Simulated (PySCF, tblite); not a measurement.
# C₅H₈F₂Ge: geometry, infrared bands and NMR shifts

Aim: predict the infrared bands and NMR shifts of C₅H₈F₂Ge (`[CH3][GeH2][C]#CCC(F)F`).

Computed with tblite 0.8.0 and PySCF 2.14.0, with density-fitted response routines of our own, on a single molecule in the gas phase. Atoms count from 0, in the outputs and in this text.

## (1) Starting geometry

16 atoms, charge 0, multiplicity 1; geometry from: force field or distance geometry start.

Bonds of the start (Å): C0–Ge1 1.96, Ge1–C2 1.88, C2–C3 1.21, C3–C4 1.47, C4–C5 1.52, C5–F6 1.38, C5–F7 1.40, C0–H8 1.11, C0–H9 1.10, C0–H10 1.11, Ge1–H11 1.54, Ge1–H12 1.53, C4–H13 1.11, C4–H14 1.11, C5–H15 1.11.

## (2) Geometry optimisation with GFN2-xTB

Job settings and geometry (Å):

```
{"job": {"kind": "relax", "xc": "GFN2-xTB", "basis": "xTB"}, "charge": 0, "multiplicity": 1}
C      3.014100    -0.641000     0.444000
Ge     2.153800     0.437300    -0.949000
C      0.299900     0.475600    -0.633900
C     -0.899100     0.514400    -0.450900
C     -2.346800     0.537900    -0.196000
C     -2.734300    -0.416000     0.920400
F     -4.101200    -0.400900     1.086200
F     -2.122300    -0.019700     2.111300
H      2.602900    -1.672700     0.416000
H      4.096400    -0.668600     0.275200
H      2.797100    -0.189500     1.435900
H      2.721900     1.871300    -0.894000
H      2.437700    -0.196600    -2.316100
H     -2.642800     1.574200     0.059800
H     -2.873100     0.252500    -1.134700
H     -2.411800    -1.449100     0.686900
```

Started as:

```
> OMP_NUM_THREADS=1 python probes_run.py task.json out
```

The driver reads the jobs from task.json and runs them one after another.

**Question.** This job is followed by: GFN2-xTB harmonic vibrations, gas phase; GIAO PBE0/pcSseg-1 NMR shielding, non-relativistic, gas phase. What will the session give for the following? strongest single infrared mode (GFN2-xTB); zero-point energy (GFN2-xTB); ¹³C shifts against TMS (PBE0/pcSseg-1); ¹H shifts against TMS (PBE0/pcSseg-1, means over atoms taken as alike); ⁷³Ge shifts against GeMe4 (PBE0/pcSseg-1); ¹⁹F shifts against CFCl3 (PBE0/pcSseg-1, means over atoms taken as alike).

As calculated:

```
                                                                 quantity                               value
                                strongest single infrared mode (GFN2-xTB)               2024 cm⁻¹, 500 km/mol
                                             zero-point energy (GFN2-xTB)                       68.3 kcal/mol
                                   ¹³C shifts against TMS (PBE0/pcSseg-1)  122.6, 108.1, 89.5, 30.3, -4.5 ppm
   ¹H shifts against TMS (PBE0/pcSseg-1, means over atoms taken as alike)          6.19, 4.23, 2.86, 0.49 ppm
                                ⁷³Ge shifts against GeMe4 (PBE0/pcSseg-1)                            -194 ppm
¹⁹F shifts against CFCl3 (PBE0/pcSseg-1, means over atoms taken as alike)                          -130.0 ppm
```

**Reading.** Relaxing lowered the energy by 0.162 eV in 60 steps; the close pair that moved most is Ge1–H11, from 1.543 to 1.500 Å. The lowest mode is slightly imaginary (1i cm⁻¹), a soft motion within the noise of the Hessian, so the minimum is not strictly shown. The strongest single mode, at 2024 cm⁻¹, moves mainly H11 and H12. Unscaled tight-binding wavenumbers are off by several per cent, some by more. Its intensities can rank the bands wrongly. The most deshielded hydrogen is H15 (hydrogen on an sp3 CH bonded to 2 F), at 6.19 ppm: its carbon carries F, hence the downfield position. At PBE0/pcSseg-1: Shielding is most anisotropic at C3 (span 288 ppm, paramagnetic term -195 ppm). Spin-orbit coupling is left out, which matters for shieldings and couplings at and beside the heavy atoms.

Wall time with 16 atoms in the input: PBE0/pcSseg-1 NMR shielding in PySCF, 53 s, on one thread of Arm Neoverse N1. Time covers all that its run computed. The hosts were shared, so times are rough.
